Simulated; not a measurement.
# Na2CS3: one candidate structure, part 3 of 4

Aim: relax Na2CS3 from this start, ScCo3B2 type (P6/mmm, No. 191), and see where it ends.

DFT PBE, scalar-relativistic, plane waves, PAW. Earlier steps stand in the parts before.

**5. Can this result be trusted?**

This run ends as converged, with warnings (seeded moment not kept). That alone doesn't make the input a sound one.

In the input, magnetization.initial_magnetization is 40. A typed moment is only a start; here the run ends at the energy of the run without it (within 1 meV an atom), so the result stands.

No remedy is needed.

```csv
run,ending,energy change,pressure (GPa),gap (eV),abs. moment (μB),force (eV/Å),cycles,time
step 3,converged,0,0.0,0.00,2.94,0.00,-,5.4 min
altered,converged,0.0 meV/atom,0.0,0.00,2.94,0.00,16,37 s
```

The changed input (spin start) leaves the energy the same to the digits printed.

**6. Relaxation repeated**

input.yaml reads:

```yaml
crystal:
  lattice:
    - [4.9883142896, 0.0, 0.0]
    - [-2.4941571448, 4.3200068968, 0.0]
    - [0.0, 0.0, 5.2902074805]
  atoms:
    - { symbol: Na, position: [0.3333333333, 0.6666666667, 0.0] }
    - { symbol: Na, position: [0.6666666667, 0.3333333333, 0.0] }
    - { symbol: C, position: [0.0, 0.0, 0.0], spin: 2.26 }
    - { symbol: S, position: [0.5, 0.0, 0.5] }
    - { symbol: S, position: [0.5, 0.5, 0.5] }
    - { symbol: S, position: [0.0, 0.5, 0.5] }
basis:
  ecutwfc: 420
kpoints:
  mp_grid: { grid: [12, 12, 8] }
hamiltonian:
  xc: pbe
scf:
  occupations: { method: gaussian, width: 0.1 }
output:
  forces: true
  stress: true
  eigenvalues: true
  populations: true
magnetization:
  spin_polarized: true
relax:
  adjacent_minimum: "off"
  f_tol: 0.01
  max_steps: 80
  cell: { stress_tol: 0.05 }
```

Launch:

```
$ dft run input.yaml --threads 1 --pin off --max-ram 2560MiB --backend cpu --events-out ev --progress --plain --runs-dir out
```

What it wrote:

```text
Warning: RAYON_NUM_THREADS=1 ignored (pool sized by the plan → 1); use --threads N
Engine: dft, aarch64-unknown-linux-gnu
Pseudopotentials: kind: paw
Pseudopotential: Na, paw, valence charge 9, recommended cutoff 420 eV (normal), Na.paw
Pseudopotential: C, paw, valence charge 4, recommended cutoff 420 eV (normal), C.paw
Pseudopotential: S, paw, valence charge 6, recommended cutoff 420 eV (normal), S.paw
Functional definition: PBE
  parameter kappa = 0.804
  parameter beta = 0.06672455060314922
  exchange = pbe_x(kappa = kappa, mu = beta*pi^2/3)
  correlation = pbe_c(beta = beta)
Crystal: 6 atoms, lattice volume = 114.002 Å³
Basis set: ecut = 420 eV, 2255 PW (Γ), exchange–correlation on 72×72×72 points (8 copies of the dense FFT grid, shifted against one another)
Bands: 28, of which v1, the nominal top of the filled ones, is band 20 counted from 1 (19 counted from 0)
Symmetry: 24 space group operations
Space group: P6/mmm (ITA 191), of the structure as read, at distance tolerance 4.8e-5 Å
Magnetic group: BNS 191.233 (UNI 1463), of the structure as read, at distance tolerance 4.8e-5 Å
k-points: 95 of 1152
Non-local potential: Na, projectors of the file, l = 0: 3, l = 1: 2, l = 2: 1
Non-local potential: C, projectors of the file, l = 0: 2, l = 1: 2, l = 2: 1
Non-local potential: S, projectors of the file, l = 0: 2, l = 1: 2, l = 2: 2
PAW form: soft (Blöchl's): semilocal exchange-correlation on the pseudo side does not see the compensation charge
PAW one-centre angular grid: Na, 110 points (default); XC on 64 Gauss nodes
PAW one-centre angular grid: C, 110 points (default); XC on 64 Gauss nodes
PAW one-centre angular grid: S, 110 points (default); XC on 64 Gauss nodes
Initial density: superposition of atomic densities (chi_scale 0.1, normalization cell, long waves kept (reshape's long-wave potential 0.05 eV rms))
Starting moments: Σ|m| = 2.26 μB on 1 of 6 sites
Initial wavefunctions: pseudopotential atomic-orbital guess
Functional: x = pbe(κ = 0.804, μ = 0.2195149727645171), c = pbe(β = 0.06672455060314922)
SCF iter   1: F=—  HF=-5928.612073 eV  |F-HF|=—  |Δ(HF+E_count)|=         —  Δρ=4.07e-2 (↑3.69e-2 ↓4.07e-2)  dr2=1.69e1  dr2_m=6.25e-2  M=2.197 μB ∫|m|=2.285 μB  β_m=0.30  ethr=3.10e-3  ⟨swp⟩=5.7  Hψ=24680  notcnv=0  defer=5
preconditioner: auto → Kerker (q_TF=auto, 2.291 Å⁻¹)  [metal: Δε(μ)=0.013 eV  Ē_g=9.114 eV  σ=0.100 eV  W_gap=0.08  n_scr=20 (ndim 8)  ℏωp=17.0 eV  f_vac=0.000  D(μ)=3.63/eV (n_scr^D=22)]
spin=Collinear: Kerker preconditioning applied to the charge; magnetization (m = ρ↑ − ρ↓) channel mixes plain (no charge-response kernel on spin).
SCF iter   2: F=—  HF=-5926.529793 eV  |F-HF|=—  |Δ(HF+E_count)|=    2.08e0  Δρ=2.43e-2 (↑2.43e-2 ↓2.38e-2)  dr2=7.33e0  dr2_m=2.03e-2  M=2.465 μB ∫|m|=2.492 μB  β_m=1.00  ethr=3.10e-3  ⟨swp⟩=2.9  Hψ=11367  notcnv=0  defer=448
SCF iter   3: F=—  HF=-5925.325059 eV  |F-HF|=—  |Δ(HF+E_count)|=    1.20e0  Δρ=2.98e-2 (↑2.98e-2 ↓9.90e-3)  dr2=2.32e0  dr2_m=1.84e-1  M=1.999 μB ∫|m|=2.004 μB  β_m=0.30  ethr=3.10e-3  ⟨swp⟩=2.9  Hψ=11495  notcnv=0  defer=464
SCF iter   4: F=—  HF=-5925.375054 eV  |F-HF|=—  |Δ(HF+E_count)|=   5.00e-2  Δρ=2.30e-2 (↑2.30e-2 ↓1.19e-2)  dr2=3.93e0  dr2_m=6.43e-2  M=2.544 μB ∫|m|=2.556 μB  β_m=1.00  ethr=3.10e-3  ⟨swp⟩=2.2  Hψ=9580  notcnv=0  defer=450
SCF iter   5: F=—  HF=-5924.829511 eV  |F-HF|=—  |Δ(HF+E_count)|=   5.46e-1  Δρ=8.07e-3 (↑6.25e-3 ↓8.07e-3)  dr2=1.27e-1  dr2_m=2.80e-2  M=2.504 μB ∫|m|=2.525 μB  β_m=1.00  ethr=3.10e-3  ⟨swp⟩=3.3  Hψ=10842  notcnv=0  defer=434
SCF iter   6: F=—  HF=-5924.900572 eV  |F-HF|=—  |Δ(HF+E_count)|=   7.11e-2  Δρ=9.83e-3 (↑9.83e-3 ↓2.76e-3)  dr2=2.78e-1  dr2_m=1.99e-2  M=2.630 μB ∫|m|=2.703 μB  β_m=1.00  ethr=3.18e-4  ⟨swp⟩=2.1  Hψ=10444  notcnv=0  defer=469
SCF iter   7: F=—  HF=-5924.869147 eV  |F-HF|=—  |Δ(HF+E_count)|=   3.14e-2  Δρ=5.95e-3 (↑5.95e-3 ↓1.13e-3)  dr2=6.91e-2  dr2_m=9.63e-3  M=2.501 μB ∫|m|=2.534 μB  β_m=0.30  ethr=3.18e-4  ⟨swp⟩=2.4  Hψ=8890  notcnv=0  defer=466
SCF iter   8: F=—  HF=-5924.868803 eV  |F-HF|=—  |Δ(HF+E_count)|=   3.45e-4  Δρ=3.67e-3 (↑3.67e-3 ↓8.93e-4)  dr2=3.01e-2  dr2_m=3.40e-3  M=2.505 μB ∫|m|=2.544 μB  β_m=1.00  ethr=1.73e-4  ⟨swp⟩=1.0  Hψ=6210  notcnv=0  defer=456
SCF iter   9: F=—  HF=-5924.870470 eV  |F-HF|=—  |Δ(HF+E_count)|=   1.67e-3  Δρ=2.32e-3 (↑2.32e-3 ↓5.49e-4)  dr2=7.89e-3  dr2_m=1.73e-3  M=2.535 μB ∫|m|=2.593 μB  β_m=1.00  ethr=7.53e-5  ⟨swp⟩=2.0  Hψ=6665  notcnv=0  defer=456
SCF iter  10: F=—  HF=-5924.870734 eV  |F-HF|=—  |Δ(HF+E_count)|=   2.64e-4  Δρ=6.94e-4 (↑6.94e-4 ↓3.22e-4)  dr2=1.27e-3  dr2_m=6.38e-5  M=2.526 μB ∫|m|=2.589 μB  β_m=1.00  ethr=1.97e-5  ⟨swp⟩=1.5  Hψ=6077  notcnv=0  defer=472
SCF iter  11: F=—  HF=-5924.871517 eV  |F-HF|=—  |Δ(HF+E_count)|=   7.84e-4  Δρ=1.48e-3 (↑1.48e-3 ↓2.09e-4)  dr2=5.66e-3  dr2_m=4.86e-4  M=2.512 μB ∫|m|=2.560 μB  β_m=0.30  ethr=3.17e-6  ⟨swp⟩=2.8  Hψ=8712  notcnv=0  defer=472
Mixer restart at iter 11: flushing history
spin-set hold released at iteration 11 (site moments contracting): the magnetisation degrees of freedom join the quasi-Newton model from the next iteration; the mixer history was flushed
SCF iter  12: F=—  HF=-5924.871103 eV  |F-HF|=—  |Δ(HF+E_count)|=   4.14e-4  Δρ=3.73e-4 (↑3.73e-4 ↓9.72e-5)  dr2=5.00e-4  dr2_m=2.41e-5  M=2.518 μB ∫|m|=2.572 μB  β_m=0.36  ethr=3.17e-6  ⟨swp⟩=1.9  Hψ=5661  notcnv=0  defer=472
SCF iter  13: F=—  HF=-5924.871140 eV  |F-HF|=—  |Δ(HF+E_count)|=   3.68e-5  Δρ=1.06e-4 (↑1.06e-4 ↓5.73e-5)  dr2=1.79e-5  dr2_m=4.34e-6  M=2.521 μB ∫|m|=2.578 μB  β_m=0.68  ethr=1.25e-6  ⟨swp⟩=1.8  Hψ=5263  notcnv=0  defer=473
SCF iter  14: F=—  HF=-5924.871248 eV  |F-HF|=—  |Δ(HF+E_count)|=   1.08e-4  Δρ=3.39e-5 (↑3.39e-5 ↓1.83e-5)  dr2=5.54e-6  dr2_m=2.24e-7  M=2.521 μB ∫|m|=2.578 μB  β_m=0.84  ethr=4.48e-8  ⟨swp⟩=2.1  Hψ=7489  notcnv=0  defer=473
SCF iter  15: F=—  HF=-5924.871251 eV  |F-HF|=—  |Δ(HF+E_count)|=   3.12e-6  Δρ=1.32e-5 (↑1.32e-5 ↓7.36e-6)  dr2=8.29e-7  dr2_m=2.98e-8  M=2.521 μB ∫|m|=2.578 μB  β_m=0.92  ethr=1.38e-8  ⟨swp⟩=2.0  Hψ=5983  notcnv=0  defer=473
SCF iter  16: F=—  HF=-5924.871252 eV  |F-HF|=—  |Δ(HF+E_count)|=   8.46e-7  Δρ=3.69e-6 (↑3.69e-6 ↓2.81e-6)  dr2=1.56e-7  dr2_m=1.64e-9  M=2.521 μB ∫|m|=2.578 μB  β_m=0.96  ethr=2.07e-9  ⟨swp⟩=2.0  Hψ=6437  notcnv=0  defer=473
iter 17 did not close the SCF: its close was put off until two iterations running show no level that it waits for move by more than its bar (scf_convergence_deferred on its scf_iter line)
SCF iter  17: F=-5924.871252 eV  HF=-5924.871252 eV  |F-HF|=1.37e-8  |Δ(HF+E_count)|=   3.52e-8  Δρ=2.44e-6 (↑2.44e-6 ↓1.89e-6)  dr2=2.40e-8  dr2_m=7.19e-10  M=2.521 μB ∫|m|=2.578 μB  β_m=0.92  ethr=2.50e-10  ⟨swp⟩=10.3  Hψ=24061  notcnv=0
iter 18 did not close the SCF: its close was put off until two iterations running show no level that it waits for move by more than its bar (scf_convergence_deferred on its scf_iter line)
SCF iter  18: F=-5924.871252 eV  HF=-5924.871252 eV  |F-HF|=2.29e-9  |Δ(HF+E_count)|=   6.99e-9  Δρ=9.56e-7 (↑9.56e-7 ↓4.52e-7)  dr2=3.98e-9  dr2_m=1.48e-10  M=2.521 μB ∫|m|=2.578 μB  β_m=0.96  ethr=6.01e-11  ⟨swp⟩=1.5  Hψ=14713  notcnv=0
SCF iter  19: F=-5924.871252 eV  HF=-5924.871252 eV  |F-HF|=5.28e-11  |Δ(HF+E_count)|=  8.08e-10  Δρ=4.60e-7 (↑4.60e-7 ↓1.76e-7)  dr2=4.34e-10  dr2_m=5.66e-11  M=2.521 μB ∫|m|=2.578 μB  ethr=9.95e-12  ⟨swp⟩=1.1  Hψ=13981  notcnv=0
SCF 1 converged in 19 iterations: F = -5924.871252 eV  dr2 = 4.34e-10
relax step   1: F+E_penalty+E_count = -5924.87125228 eV  Δ(F+E_penalty+E_count) = +0.000e0 eV  max|allowed force component| = 4.626e-18 eV/Å  Δτ_max = 0.0000 Å  P = +0.709 GPa  Ω = 114.002 Å³  (19 SCF iters, dr2 threshold 1.00e-7 eV, accepted)
[... 17 lines left out ...]
relax step   2: F+E_penalty+E_count = -5924.93923987 eV  Δ(F+E_penalty+E_count) = -6.799e-2 eV  max|allowed force component| = 7.517e-18 eV/Å  Δτ_max = 0.0000 Å  P = +0.904 GPa  Ω = 112.394 Å³  energy of the carried Pulay correction = +3.245e-4 eV  (8 SCF iters, dr2 threshold 6.00e-7 eV, accepted)
[... 17 lines left out ...]
relax step   3: F+E_penalty+E_count = -5924.95386497 eV  Δ(F+E_penalty+E_count) = -1.463e-2 eV  max|allowed force component| = 7.228e-18 eV/Å  Δτ_max = 0.0000 Å  P = -0.304 GPa  Ω = 115.136 Å³  energy of the carried Pulay correction = -4.337e-4 eV  (9 SCF iters, dr2 threshold 6.00e-7 eV, accepted)
[... 12 lines left out ...]
relax step   4: F+E_penalty+E_count = -5924.95524897 eV  Δ(F+E_penalty+E_count) = -1.384e-3 eV  max|allowed force component| = 2.168e-18 eV/Å  Δτ_max = 0.0000 Å  P = +0.010 GPa  Ω = 114.310 Å³  energy of the carried Pulay correction = -2.160e-4 eV  (6 SCF iters, dr2 threshold 4.65e-7 eV, accepted)
[... 17 lines left out ...]
relax step   5: F+E_penalty+E_count = -5924.95602099 eV  Δ(F+E_penalty+E_count) = -7.720e-4 eV  max|allowed force component| = 2.313e-18 eV/Å  Δτ_max = 0.0000 Å  P = +0.019 GPa  Ω = 114.310 Å³  stress off target by 3.73e-2 GPa  SCF on the basis re-selected at this cell (its energy is not comparable with the rows above)  (12 SCF iters)
basis re-selected at this cell: Δ(F+E_penalty+E_count) = -7.720e-4 eV, ΔP = +0.009 GPa vs the last step (what re-selecting the basis moved, of the pressure what is left beyond the Pulay correction that the steps carried, after the strain that the cell walked since its last selection, with what the two solves' SCF thresholds leave and, on support functions, any second-order correction that the steps lacked; it is no measure of the basis error at this ecutwfc). This SCF's stress stands 3.73e-2 GPa from its target on what of the cell is left free (relax.cell.stress_tol is 5.00e-2 GPa) and its largest allowed force component is 2.31e-18 eV/Å (relax.f_tol is 1.00e-2 eV/Å): within both
SCF converged after 12 iterations
Magnetization: 2.5000 μB (21.2500 up, 18.7500 down)
Absolute magnetization: 2.5112 μB (∫|ρ↑−ρ↓|, with the PAW one-centre terms)
Spin contamination: 0.0448 ħ² per cell (⟨S²⟩ above its minimum at these occupations)
Per-site moments (μB) at R_I (Å): [(0.036376870241672216, 1.2058620634701123), (0.03637687024167189, 1.2058620634701123), (1.8986451769594352, 1.2180328578786765), (0.027219200939742557, 1.054847397567095), (0.027219200939742363, 1.054847397567095), (0.027219200939742314, 1.054847397567095)]
Free energy (F): -5924.956021 eV
Harris-Foulkes:  -5924.956021 eV  (|F-HF|=1.18e-11)
Internal energy: -5924.943678 eV  (E = F + TS)
E sigma→0 (E₀):  -5924.949849 eV
Entropy (-TS):   -0.012343 eV (-2.057 meV/atom)
Fermi energy:    4.664839 eV
--- Per-component energies (eV) ---
  E_band       = -435.911781
  E_kinetic    = 635.021717
  E_local      = -3089.755920  (includes V_loc(G=0)·N_el)
  E_nonlocal   = 346.548645
  E_hartree    = 1093.678499
  E_xc         = -412.866489
  E_vxc        = -415.937203  (∫ρ·V_xc dr)
  E_paw        = -2424.489125  (= ΣΔE_a)
  E_vpaw       = -99.145983  (= ΣTr[D̂ρ^β])
  E_aug_tail   = -0.000086  (compensation charges beyond the density's cutoff)
  E_ewald      = -2073.080919
  E_smearing   = -0.012343  (= −TS)
  E_closure    = -0.000000  (closes the sum)
  Σ components = -5924.956021   (vs F -5924.956021, Δ=0.00e0)
--- Forces (eV/Å), atoms counted from 1 ---
  atom   1  Na     0.00000000     0.00000000     0.00000000
  atom   2  Na     0.00000000    -0.00000000     0.00000000
  atom   3  C      0.00000000     0.00000000     0.00000000
  atom   4  S     -0.00000000     0.00000000     0.00000000
  atom   5  S     -0.00000000    -0.00000000     0.00000000
  atom   6  S      0.00000000     0.00000000     0.00000000
  max |Σ_I F_I| component: 2.10e-30 eV/Å
--- Stress (GPa, compression-positive) ---
        0.010203      -0.000000       0.000000
        0.000000       0.010203       0.000000
        0.000000       0.000000       0.037341
  P = ⅓ Tr σ = 0.0192 GPa (0.192 kbar)
--- Band table (eV; the first three rows and the last of 190) ---
  k-point 0 ↑: bands = ["-47.0904", "-47.0703", "-19.0781", "-19.0781", "-18.9867", "-18.9679", "-18.9679", "-18.9512", "-10.3303", "-6.0373", "-6.0373", "-4.5112", "-2.6162", "0.2881", "0.3240", "0.3240", "3.7646", "3.7646", "3.9016", "3.9016", "4.7619", "7.1931", "7.5258", "8.6867", "8.6867", "9.4426", "10.1279", "11.1788"]
[... 3 lines left out ...]
--- Relaxed structure (4 steps of the walk, 4 accepted, 1 SCFs on fresh bases) ---
  F+E_penalty+E_count = -5924.95602099 eV   max|allowed force component| = 2.313e-18 eV/Å   (the final SCF, on the basis selected at the relaxed cell)
  cell:  # Å, volume = 114.3096 Å³
    - [5.114411624567732, 0.0, 0.0]
    - [-2.557205812283866, 4.429210392286097, 0.0]
    - [0.0, 0.0, 5.046157837797529]
  atoms:
    - { symbol: Na, position: [0.33333333333333337, 0.6666666666666669, 0.0] }
    - { symbol: Na, position: [0.6666666666666667, 0.33333333333333337, 0.0] }
    - { symbol: C, position: [5.607107721870101e-35, 1.0758416718264587e-34, 0.0] }
    - { symbol: S, position: [0.5, -1.0139227266853683e-34, 0.5] }
    - { symbol: S, position: [0.5, 0.5, 0.5] }
    - { symbol: S, position: [0.0, 0.5, 0.5] }
--- Löwdin populations: 6 sites ---
  site symbol       q [e]    m [muB]
     0     Na      8.3123     0.0244
     1     Na      8.3123     0.0244
     2      C      4.4709     2.3587
     3      S      6.2297     0.0237
     4      S      6.2297     0.0237
     5      S      6.2297     0.0237
  spilling = 0.005386 (of n_electrons = 40.000000)
```

Wall time 3.7 min (1 thread of Arm Neoverse V1, shared host); peak memory 0.68 GiB.

Relaxation path:

```
step  energy from step 1 (eV/cell)  largest force component (eV/Å)  pressure (GPa)  volume (Å³)
   1                        0.0000                          0.0000            0.71       114.00
   2                       -0.0680                          0.0000            0.90       112.39
   3                       -0.0826                          0.0000           -0.30       115.14
   4                       -0.0840                          0.0000            0.01       114.31
   5                       -0.0848                          0.0000            0.02       114.31
```

Step 1 is the start. Step 5 repeats the geometry before it on a plane-wave basis chosen anew for that cell, so its energy need not be comparable with the rows above.

|  | before | after | change |
| --- | --- | --- | --- |
| a (Å) | 4.988 | 5.114 | +2.5 % |
| b (Å) | 4.988 | 5.114 | +2.5 % |
| c (Å) | 5.290 | 5.046 | -4.6 % |
| volume (Å³/atom) | 19.00 | 19.05 | +0.3 % |
| shortest distance (Å) | 2.494 | 2.557 | +2.5 % |
| space group (0.01 Å) | P6/mmm | P6/mmm | same |

The run keeps the 24 symmetry operations of the start, so it could not have lowered the symmetry.

By site:

```csv
atom,moment in the atom's sphere (μB),Löwdin electrons
Na1,0.04,8.31
Na2,0.04,8.31
C3,1.90,4.47
S4,0.03,6.23
S5,0.03,6.23
S6,0.03,6.23
```

The Löwdin counts miss 0.22 of the 40 electrons, which the atomic orbitals do not span, so they are no charges.

(Part 3 of 4 ends here.)
